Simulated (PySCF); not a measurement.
**GaPH3Cl3 (SMILES [PH3+][Ga-]([Cl])([Cl])[Cl]) at CAM-B3LYP/cc-pVDZ**

What is the energy change on altering one bond length of GaPH3Cl3 at CAM-B3LYP/cc-pVDZ? 

Program for the calculation: PySCF 2.14.0.

2 further runs of the same task are left out: 2 set aside as unsound or not needed.

## (1) The system as given

The species is GaPH3Cl3 (8 atoms), meant as a singlet with charge 0. As SMILES, `[PH3+][Ga-]([Cl])([Cl])[Cl]`. Geometry: relaxed at PBE0-D4/def2-TZVP.

Bond lengths: P1–Ga2 2.487 Å, Ga2–Cl3 2.153 Å, Ga2–Cl4 2.153 Å, Ga2–Cl5 2.153 Å, P1–H6 1.407 Å, P1–H7 1.407 Å, P1–H8 1.407 Å. Some angles: P1–Ga2–Cl3 100.2°, P1–Ga2–Cl4 100.2°, P1–Ga2–Cl5 100.2°, Cl3–Ga2–Cl4 117.0°, Cl3–Ga2–Cl5 116.9°, Cl4–Ga2–Cl5 116.9°, Ga2–P1–H6 117.3°, Ga2–P1–H7 117.1°, Ga2–P1–H8 117.1°, H6–P1–H7 100.8°.

## (2) The energy at CAM-B3LYP/cc-pVDZ

File run.py:

```python
from pyscf import gto, dft

molecule = gto.M(
    atom='''
P       -1.022900      -0.126700       0.469800
Ga       1.222800       0.133700      -0.565700
Cl       2.062900      -1.803600      -0.144000
Cl       0.659500       0.530100      -2.605600
Cl       1.978300       1.794200       0.577800
H       -1.882300       0.986400       0.432900
H       -1.065100      -0.446800       1.839000
H       -1.861100      -1.124400      -0.060100
''',
    verbose=3,
    max_memory=1860,
    charge=0,
    basis='cc-pvdz',
)

ks = dft.RKS(molecule)
ks.xc = 'cam-b3lyp'
ks.conv_tol = 1e-10
ks.grids.level = 5
ks.kernel()
if not ks.converged:
    ks = ks.newton().run(ks.mo_coeff, ks.mo_occ)

energy = ks.e_tot
print('E = %.10f Eh' % energy)
```

The run is started by

```
OMP_NUM_THREADS=1 python run.py
```

Standard output:

```text
converged SCF energy = -3648.91941369456
E = -3648.9194136946 Eh
```

Run time: 79 s. Hardware: 1 thread of Intel Xeon Platinum 8375C at 2.90GHz (Ice Lake), shared host; peak memory 0.66 GiB.

## (3) The distorted shape

File job.py:

```python
from pyscf import gto, dft

mol = gto.Mole()
mol.atom = '''
P     -1.445750    -0.870519     0.908714
Ga     2.798008    -0.378435    -1.048097
Cl     4.385567    -4.039401    -0.251199
Cl     1.733525     0.370653    -4.902949
Cl     4.225696     2.759456     1.112805
H     -3.557031     1.864026     0.818062
H     -1.525497    -1.475421     3.496128
H     -3.029719    -2.755899    -0.092651
'''
mol.verbose = 3
mol.max_memory = 1860
mol.unit = 'bohr'
mol.basis = 'cc-pvdz'
mol.build()

ks = dft.RKS(mol)
ks.xc = 'cam-b3lyp'
ks.conv_tol = 1e-10
ks.grids.level = 5
ks.kernel()
if not ks.converged:
    ks = ks.newton().run(ks.mo_coeff, ks.mo_occ)

e_tot = ks.e_tot
print('Final energy', e_tot)
```

The run is started by

```
OMP_NUM_THREADS=1 python job.py
```

Standard output:

```text
converged SCF energy = -3648.88000929512
Final energy -3648.880009295118
```

Wall time 71 s (1 thread of Intel Xeon Platinum 8375C at 2.90GHz (Ice Lake), shared host); peak memory 0.66 GiB.

## (4) What came out

At CAM-B3LYP/cc-pVDZ:

| quantity | value |
| --- | --- |
| first shape: total energy | -3648.91941 Eh |
| first shape: dipole moment | 6.27 D |
| first shape: HOMO energy | -9.84 eV |
| first shape: LUMO energy | 0.31 eV |
| first shape: HOMO–LUMO gap | 10.14 eV |
| distorted shape: total energy | -3648.88001 Eh |
| distorted shape: dipole moment | 6.13 D |
| distorted shape: HOMO energy | -9.86 eV |
| distorted shape: LUMO energy | -1.44 eV |
| distorted shape: HOMO–LUMO gap | 8.42 eV |
| energy change with the P1–H6 bond stretched from 1.407 to 1.829 Å | 1.072 eV |

In words: With the P1–H6 bond stretched from 1.407 to 1.829 Å the energy rises by 1.07 eV (25 kcal/mol). The first shape isn't relaxed at this level, so the change isn't measured from a minimum. Mulliken charges (first shape) run from -0.26 on Cl3 to +0.43 on Ga2; they depend strongly on the basis.
